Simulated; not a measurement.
# BW3: what a guessed cell relaxes into, part 3 of 3

Where does this trial cell of BW3 go when cell and atoms are let free?

DFT PBE, scalar-relativistic, plane waves, PAW. The steps go on from the part before.

## 5. Variant: xc_grid 1, xc rpbe, ecutwfc left out

File input.yaml:

```yaml
crystal:
  lattice:
    - [4.0875671208, 0.0, 0.0]
    - [0.0, 4.0875671208, 0.0]
    - [0.0, 0.0, 3.3619770248]
  atoms:
    - { symbol: B, position: [0.5, 0.5, 0.5] }
    - { symbol: W, position: [0.0, 0.0, 0.5] }
    - { symbol: W, position: [0.0, 0.5, 0.0] }
    - { symbol: W, position: [0.5, 0.0, 0.0] }
basis:
  xc_grid: 1
kpoints:
  mp_grid: { grid: [12, 12, 14] }
hamiltonian:
  xc: rpbe
scf:
  occupations: { method: gaussian, width: 0.1 }
output:
  forces: true
  eigenvalues: true
  stress: true
```

Run with:

```console
dft run input.yaml --threads 1 --pin off --max-ram 2560MiB --backend cpu --events-out ev --progress --plain --runs-dir out
```

What it wrote, shortened:

```text
Warning: RAYON_NUM_THREADS=1 ignored (pool sized by the plan → 1); use --threads N
[...]
Pseudopotentials: kind: paw
Pseudopotential: B, paw, valence charge 3, recommended cutoff 420 eV (normal), B.paw
Pseudopotential: W, paw, valence charge 14, recommended cutoff 420 eV (normal), W.paw
Functional definition: RPBE
[...]
Crystal: 4 atoms, lattice volume = 56.173 Å³
Basis set: ecut = 420 eV, 1091 PW (Γ)
[...]
  atom   1  B      0.00000000    -0.00000000     0.00000000
  atom   2  W     -0.00000000     0.00000000     0.00000000
  atom   3  W      0.00000000     0.00000000     0.00000000
  atom   4  W      0.00000000     0.00000000     0.00000000
[...]
--- Stress (GPa, compression-positive) ---
        3.562049       0.000000       0.000000
        0.000000       3.562049       0.000000
        0.000000       0.000000       3.590015
  P = ⅓ Tr σ = 3.5714 GPa (35.714 kbar)
--- Band table (eV; the first three rows and the last of 224) ---
[... band rows left out ...]
[...]
```

Run time: 16 s. Hardware: 1 thread of Arm Neoverse V1, shared host; peak memory 0.49 GiB.

```tsv
run	ending	energy change	pressure (GPa)	gap (eV)	force (eV/Å)	cycles	time
step 4	converged	-	0.0	0.00	0.00	-	2.3 min
variant	converged	not comparable	3.6	0.00	0.00	6	16 s
```

Total energies don't compare across a change of functional; the pressure goes from 0.0 to 3.6 GPa. The numerical grids changed too.

## 6. What came out

This closing draws on all 3 parts. Changes of volume or cell count from the first structure of part 1.

| quantity | value |
| --- | --- |
| symmetry at the end (tolerance 0.05 Å) | space group P4/mmm (No. 123) |
| conventional cell | a = 4.088 Å, b = 4.088 Å, c = 3.362 Å, α = 90.00°, β = 90.00°, γ = 90.00° |
| volume | 14.04 Å³/atom |
| energy over the elements | +0.60 eV/atom |
| gap on the mesh | none (metal) |

What this shows: The space group P4/mmm (No. 123) is kept, and the volume per atom shrinks by 9.4 % from the first guess. The formation energy is positive, so the separate elements lie lower. No finished test with a distortion of lower symmetry is shown, so the end may be a saddle point. The runs treat W without spin-orbit coupling.
